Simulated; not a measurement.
The system is RaF2.

```
CELL_PARAMETERS angstrom
0.00000 3.18400 3.18400
3.18400 0.00000 3.18400
3.18400 3.18400 0.00000
ATOMIC_POSITIONS crystal
Ra 0.00000 0.00000 0.00000
F 0.75000 0.75000 0.75000
F 0.25000 0.25000 0.25000
```

| Item | Value |
| --- | --- |
| Program | unnamed code |
| Task | relaxation of cell and atoms |
| Functional | PBE |
| Potentials or basis | all-electron LAPW, scalar-relativistic |
| Basis error allowed | 0.002 eV/atom |
| k mesh | 7 × 7 × 7 |
| Occupations | fermi-dirac, width 0.05 eV |
| Spin | no spin polarisation |

At the start: volume 21.52 Å³/atom.

Question: How do energy, volume and symmetry change on relaxing?

Answer: Over 4 steps the energy falls by 4.1 meV/atom and the volume is 22.27 Å³/atom (+3.5 %); space group Fm-3m (No. 225, to 0.05 Å).

The path:
| step | energy change (eV) | largest force (eV/Å) | volume (Å³) |
| --- | --- | --- | --- |
| 1 | 0.0000 | 0.0000 | 64.56 |
| 2 | -0.0123 | 0.0000 | 66.99 |
| 3 | -0.0124 | 0.0000 | 66.82 |
| 4 | -0.0124 | 0.0000 | 66.82 |

Final structure:
```
Ra F
1.0
     0.00000    3.22074    3.22074
     3.22074    0.00000    3.22074
     3.22074    3.22074    0.00000
Ra F
1 2
Direct
  0.00000 0.00000 0.00000
  0.75000 0.75000 0.75000
  0.25000 0.25000 0.25000
```

The PBE cell relaxation behind this (3 atoms in its input) took 12 s (wall time) on 2 threads of Intel Xeon Platinum 8488C (Sapphire Rapids), with a peak memory of 0.36 GiB. Launch command: `dft run input.yaml --threads 2 --pin off --max-ram 6144MiB --backend cpu --events-out ev --progress --plain --runs-dir out`. The host was shared, and the program was a development build.
